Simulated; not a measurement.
# HfHS2: the cost of one run

Program: an electronic-structure code. Level of theory: DFT PBE+D3(BJ), scalar-relativistic, plane waves, PAW. These are calculated values, not measurements.

34 further runs of the same task are left out: 34 set aside as unsound or not needed. Runs told in other sessions of the task aren't counted.

**1. The system as given**

The structure is monoclinic, space group Cm (No. 8). The conventional cell has a = 6.085 Å, b = 3.513 Å, c = 20.140 Å, α = 90.00°, β = 90.00°, γ = 90.00°. Hf (site symmetry m) has 2 H at 2.48 Å and 6 S at 2.56 Å in its first shell of neighbours. Around S (site symmetry m) lie 1 H at 1.36 Å. Around S (site symmetry m) lie 3 Hf at 2.56 Å. H (site symmetry m) is surrounded by 1 S at 1.36 Å.

Coordinates:

```cif
data_structure
_symmetry_space_group_name_H-M 'P 1'
_symmetry_Int_Tables_number 1
_cell_length_a 3.5129
_cell_length_b 3.5129
_cell_length_c 20.1400
_cell_angle_alpha 90.000
_cell_angle_beta 90.000
_cell_angle_gamma 120.000
_cell_volume 215.24
loop_
_atom_site_label
_atom_site_type_symbol
_atom_site_fract_x
_atom_site_fract_y
_atom_site_fract_z
_atom_site_occupancy
Hf1 Hf 0.00000 0.00000 0.27656 1
S1 S 0.33333 0.66667 0.35452 1
S2 S 0.33333 0.66667 0.19861 1
H1 H 0.55556 0.44444 0.36197 1
```

This is the geometry of the first run shown, built on a cell relaxed beforehand with the same method.

**2. Plan of the line**

Atoms count from 1 in the order of the input.

H is moved along a line over the surface and along the normal, above a rigid substrate.

- position of H4 along the long diagonal of the hexagonal surface cell, from above S2: 9 values from 0.00 to 5.41 Å, periodic
- height of H4 above the plane of S2: 8 values from −0.30 to 3.11 Å

Nothing else is relaxed. Points are written as (first, second).

**3. Grid point (1.35 Å, 0.15 Å)**

The cell repeats along c, and a dipole correction in the vacuum removes the field between the copies.

File input.yaml:

```yaml
crystal:
  lattice:
    - [3.5128937073, 0.0, 0.0]
    - [-1.7564468537, 3.0422551913, 0.0]
    - [0.0, 0.0, 20.1400032732]
  atoms:
    - { symbol: Hf, position: [0.0, 0.0, 0.276564088] }
    - { symbol: S, position: [0.3333333333, 0.6666666667, 0.3545184763] }
    - { symbol: S, position: [0.3333333333, 0.6666666667, 0.1986096996] }
    - { symbol: H, position: [0.5555555556, 0.4444444444, 0.36196634], spin: 1.0 }
basis:
  ecutwfc: 420
kpoints:
  mp_grid: { grid: [9, 9, 1] }
hamiltonian:
  xc: pbe
  pseudopotentials: { kind: paw, paw: { folder: soft_1 } }
  dispersion: d3bj
scf:
  occupations: { method: gaussian, width: 0.05 }
output:
  forces: true
  eigenvalues: true
  populations: true
magnetization:
  spin_polarized: true
efield:
  axis: 3
  dipole_correction: true
  ramp_width: 0.04
```

On the command line:

```console
$ dft run input.yaml --threads 1 --pin off --max-ram 3072MiB --backend cpu --events-out ev --progress --plain --runs-dir out
```

Q: Estimate wall time and peak memory on 1 thread of Arm Neoverse V1, shared host.

About 54 s, with a peak of 0.5 GiB.
